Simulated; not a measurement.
# MoW2: what a guessed cell relaxes into, part 3 of 3

The task: take a trial cell of MoW2 to zero force and stress.

DFT PBE, scalar-relativistic, plane waves, PAW. Earlier steps stand in the parts before.

## Step 6: Changed: xc_grid 1

input.yaml reads:

```yaml
crystal:
  lattice:
    - [4.4911305581, 0.0, 0.0]
    - [-2.245565279, 3.889433155, 0.0]
    - [0.0, 0.0, 2.750905485]
  atoms:
    - { symbol: Mo, position: [0.0, 0.0, 0.0] }
    - { symbol: W, position: [0.3333333333, 0.6666666667, 0.3312781022] }
    - { symbol: W, position: [0.6666666667, 0.3333333333, 0.6687218978] }
basis:
  ecutwfc: 420
  xc_grid: 1
kpoints:
  mp_grid: { grid: [12, 12, 16] }
hamiltonian:
  xc: pbe
scf:
  occupations: { method: gaussian, width: 0.1 }
output:
  forces: true
  eigenvalues: true
  stress: true
```

Run with:

```
$ dft run input.yaml --threads 1 --pin off --max-ram 2560MiB --backend cpu --events-out ev --progress --plain --runs-dir out
```

The log of the run, shortened:

```text
Warning: RAYON_NUM_THREADS=1 ignored (pool sized by the plan → 1); use --threads N
[...]
Pseudopotentials: kind: paw
Pseudopotential: Mo, paw, valence charge 14, recommended cutoff 420 eV (normal), Mo.paw
Pseudopotential: W, paw, valence charge 14, recommended cutoff 420 eV (normal), W.paw
Functional definition: PBE
[...]
Crystal: 3 atoms, lattice volume = 48.053 Å³
Basis set: ecut = 420 eV, 939 PW (Γ)
[...]
Fermi energy:    21.759374 eV
[...]
--- Forces (eV/Å), atoms counted from 1 ---
  atom   1  Mo     0.00000000    -0.00000000    -0.00000000
  atom   2  W      0.00000000    -0.00000000     0.00006831
  atom   3  W     -0.00000000     0.00000000    -0.00006831
[...]
--- Stress (GPa, compression-positive) ---
       -0.003444      -0.000000       0.000000
        0.000000      -0.003444       0.000000
        0.000000       0.000000       0.003261
  P = ⅓ Tr σ = -0.0012 GPa (-0.012 kbar)
--- Band table (eV; the first three rows and the last of 255) ---
[... band rows left out ...]
[...]
```

Run time: 22 s. Hardware: 1 thread of Intel Xeon at 2.70GHz, shared host; peak memory 0.53 GiB.

```tsv
run	ending	energy change	pressure (GPa)	gap (eV)	force (eV/Å)	cycles	time
step 5	converged	0	0.0	0.00	0.00	-	2.3 min
variant	converged	0.0 meV/atom	0.0	0.00	0.00	6	22 s
```

Changing the numerical grids leaves the energy as it was (0.0 meV/atom).

## Step 7: What came out

What follows sums up all 3 parts. Changes of volume or cell count from the first structure of part 1.

```
                              quantity                                                                       value
symmetry at the end (tolerance 0.05 Å)                                                 space group P-3m1 (No. 164)
                     conventional cell  a = 4.491 Å, b = 4.491 Å, c = 2.751 Å, α = 90.00°, β = 90.00°, γ = 120.00°
                                volume                                                               16.02 Å³/atom
              energy over the elements                                                                0.00 eV/atom
                       gap on the mesh                                                                none (metal)
```

The space group P-3m1 (No. 164) is kept, and the volume per atom shrinks by 8.7 % from the first guess. The formation energy of this structure is too near zero to say whether it is bound against the elements. No finished test with a distortion of lower symmetry is shown, so the end may be a saddle point. The runs treat W without spin-orbit coupling. Other magnetic orders were not searched.
